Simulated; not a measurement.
**Li started on a Ti site in perovskite SrTiO3, 40 atoms, charge −3**

Aim: let the atoms about the defect relax, then find its formation energy and its levels in the gap by PBEsol, HSE06 and r²SCAN.

Program: an electronic-structure code, PAW, plane waves. These are calculated values, not measurements.

## (1) The system as built

40 atoms (8 Sr, 1 Li, 7 Ti, 24 O); a = 7.783 Å, b = 7.783 Å, c = 7.783 Å, α = 90.00°, β = 90.00°, γ = 90.00°. All atoms were shaken off their sites by about 0.02 Å along each axis. Defect site 1: (0.250, 0.250, 0.250).

Steps to follow: (2) PBEsol relaxation at the single k point (¼, ¼, ¼), on 7 threads of Arm Neoverse-V2; (3) HSE06 single point at the single k point (¼, ¼, ¼), on 7 threads of Arm Neoverse-V2; (4) r²SCAN single point at the single k point (¼, ¼, ¼), on 7 threads of Arm Neoverse-V2.

## (2) Relaxing the atoms with PBEsol

in.yaml reads:

```yaml
crystal:
  lattice:
    - [7.782821, 0.000000, 0.000000]
    - [0.000000, 7.782821, 0.000000]
    - [0.000000, 0.000000, 7.782821]
  atoms:
    - { symbol: Sr, position: [0.999264, 0.002545, 0.003228] }
    - { symbol: Sr, position: [0.000474, 0.003393, 0.500829] }
    - { symbol: Sr, position: [0.999855, 0.503643, 0.000822] }
    - { symbol: Sr, position: [0.997477, 0.503896, 0.502025] }
    - { symbol: Sr, position: [0.500365, 0.999933, 0.997397] }
    - { symbol: Sr, position: [0.503224, 0.000039, 0.504008] }
    - { symbol: Sr, position: [0.502120, 0.499110, 0.005095] }
    - { symbol: Sr, position: [0.501152, 0.498382, 0.501014] }
    - { symbol: Li, position: [0.247825, 0.246161, 0.247056] }
    - { symbol: Ti, position: [0.251455, 0.249567, 0.751721] }
    - { symbol: Ti, position: [0.250619, 0.748177, 0.251771] }
    - { symbol: Ti, position: [0.250424, 0.747794, 0.750249] }
    - { symbol: Ti, position: [0.755857, 0.244186, 0.248780] }
    - { symbol: Ti, position: [0.749629, 0.246890, 0.751992] }
    - { symbol: Ti, position: [0.750381, 0.748208, 0.247388] }
    - { symbol: Ti, position: [0.748407, 0.753222, 0.751376] }
    - { symbol: O, position: [0.247699, 0.244353, 0.996626] }
    - { symbol: O, position: [0.254785, 0.251366, 0.504625] }
    - { symbol: O, position: [0.252620, 0.754976, 0.000051] }
    - { symbol: O, position: [0.244592, 0.751709, 0.500369] }
    - { symbol: O, position: [0.749273, 0.251792, 0.995842] }
    - { symbol: O, position: [0.748140, 0.247871, 0.501613] }
    - { symbol: O, position: [0.749170, 0.754340, 0.000170] }
    - { symbol: O, position: [0.750439, 0.748201, 0.499975] }
    - { symbol: O, position: [0.997269, 0.246995, 0.247769] }
    - { symbol: O, position: [0.004693, 0.249820, 0.749504] }
    - { symbol: O, position: [0.999918, 0.756848, 0.249023] }
    - { symbol: O, position: [0.999238, 0.752206, 0.745669] }
    - { symbol: O, position: [0.501536, 0.251319, 0.248530] }
    - { symbol: O, position: [0.501205, 0.251660, 0.752543] }
    - { symbol: O, position: [0.501116, 0.746952, 0.247220] }
    - { symbol: O, position: [0.502298, 0.748251, 0.752611] }
    - { symbol: O, position: [0.252728, 0.997518, 0.247626] }
    - { symbol: O, position: [0.248543, 0.000177, 0.749317] }
    - { symbol: O, position: [0.244351, 0.501917, 0.250056] }
    - { symbol: O, position: [0.251495, 0.500103, 0.751666] }
    - { symbol: O, position: [0.747756, 0.003015, 0.251037] }
    - { symbol: O, position: [0.749542, 0.995470, 0.754450] }
    - { symbol: O, position: [0.751882, 0.497620, 0.249679] }
    - { symbol: O, position: [0.753219, 0.498369, 0.747454] }
  symmetry: { detect: false }
kpoints:
  mp_grid: { grid: [1, 1, 1], shift: [0.25, 0.25, 0.25] }
hamiltonian:
  xc: pbesol
total_charge: -3
scf:
  occupations: { method: fermi_dirac, width: 0.01 }
relax:
  f_tol: 0.03
  max_steps: 80
  escape_saddle: false
  adjacent_minimum: "off"
output:
  forces: true
  eigenvalues: true
  populations: true
  charged_corrections: { epsilon: 300 }
```

Command:

```bash
dft run in.yaml --threads 7 --pin off --max-ram 13300MiB --runs-dir r --events-out ev --progress --plain
```

The runs that follow: Single point with HSE06; r²SCAN single point.

Before running it: what results should come out? Wanted: for each run, formation energy; host gap; top filled to lowest empty.

The runs gave:

```
             level                  time  formation energy (eV)  host gap (eV)  top filled to lowest empty (eV)
PBEsol, relaxation  43 s (7 CPU threads)                   7.29           1.46                             2.67
             HSE06  75 s (7 CPU threads)                  10.79           2.99                             4.29
            r²SCAN  14 s (7 CPU threads)                   8.48           1.89                             3.04
```

| quantity | value |
| --- | --- |
| relaxation | 13 recorded steps, 2.07 eV gained |
| largest shift | 0.35 Å (O28 and others alike) |

**Reading.** The relaxation lowers the energy by 2.07 eV; the largest shift is 0.35 Å (O28 and others alike). The formation energy at E_F = VBM goes from 7.29 eV (PBEsol) to 10.79 eV (HSE06), as the host gap goes from 1.46 to 2.99 eV. The reservoirs are the elements' reference phases; where the defect changes the composition, the value depends on that choice. The HSE06 single point took about 5.4 times as long as the r²SCAN one on the same kind of device. The host's edges were read at Γ, so band-like levels at this k point need not coincide with them. One k point and a cell of this size can leave errors of several tenths of an eV. The dielectric constant of 300 in the correction is an assumed value.
